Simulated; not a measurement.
Consider the interaction energy of a dimer with the counterpoise correction of FH4NSi, SMILES N[SiH2]F (the Python package of the program (0.2.0)).

`dimer_fh4nsi.py`:
```python
# -*- coding: utf-8 -*-
"""Interaction energy of two FH4NSi molecules, with the counterpoise correction."""

import dft as az

FIRST = [
    ("N", (-0.7004, 0.4712, -0.6097)),
    ("Si", (0.5218, -0.0242, 0.359)),
    ("F", (0.1831, -1.5669, 0.6057)),
    ("H", (-0.69, -0.0679, -1.449)),
    ("H", (-1.6116, 0.3053, -0.1459)),
    ("H", (0.4833, 0.7482, 1.628)),
    ("H", (1.8141, 0.1343, -0.3883)),
]
SECOND = [
    ("N", (5.0392, 0.2672, 2.4283)),
    ("Si", (4.1325, 0.2573, 3.7904)),
    ("F", (2.6393, 0.3655, 3.2298)),
    ("H", (4.7806, -0.5101, 1.859)),
    ("H", (4.8518, 1.1273, 1.8823)),
    ("H", (4.4858, 1.4377, 4.6212)),
    ("H", (4.3526, -1.0483, 4.4979)),
]

def energy(atoms, ghosts=()):
    molecule = az.Crystal.molecule()
    for symbol, xyz in atoms:
        molecule = molecule.atom(symbol, xyz)
    calc = (
        molecule.calculation()
        .basis(gaussian="cc-pVDZ")
        .functional("B3LYP")
    )
    deck = calc.input()
    if ghosts:
        deck = deck.set(az.key.basis.gaussian.ghost_atoms, [{"symbol": s, "position_ang": list(xyz)} for s, xyz in ghosts])
    return az.Session.from_dict(deck).plan().execute().report["free_energy_ev"]


def main():
    # ghost atoms carry the functions of the partner
    both = energy(FIRST + SECOND)
    alone = energy(FIRST) + energy(SECOND)
    ghosted = energy(FIRST, SECOND) + energy(SECOND, FIRST)
    print(f"dimer {both:.6f} eV")
    print(f"interaction, uncorrected   {96.485332 * (both - alone):8.3f} kJ/mol")
    print(f"interaction, counterpoise  {96.485332 * (both - ghosted):8.3f} kJ/mol")
    print(f"basis-set superposition    {96.485332 * (alone - ghosted):8.3f} kJ/mol")


if __name__ == "__main__":
    main()
```

How large is the interaction at this pose, and how much of it is basis-set superposition?

Uncorrected it is -4.979 kJ/mol, with the counterpoise correction 0.775 kJ/mol; the difference, 5.754 kJ/mol, is the superposition error. The sign changes with the correction, so this basis doesn't settle it.

The run itself:

```console
$ python dimer_fh4nsi.py
dimer -24303.846853 eV
interaction, uncorrected     -4.979 kJ/mol
interaction, counterpoise     0.775 kJ/mol
basis-set superposition       5.754 kJ/mol
```

Caveats:
- Total energies depend on the basis set; only differences at equal settings carry meaning.
- The dimer is a generated trial pose of unrelaxed monomers, not a minimum, so the figure is no binding energy, and the basis set is small.
- b3lyp holds the VWN-RPA fit, as in Gaussian; the form of ORCA and Turbomole is b3lyp5.
- This level lacks the dispersion part of the attraction (electrostatics and induction are there), which can decide the sign where the interaction is weak.
- It ran for 19 s on 1 thread of Arm Neoverse V1, on a shared host, peak memory 0.35 GiB.
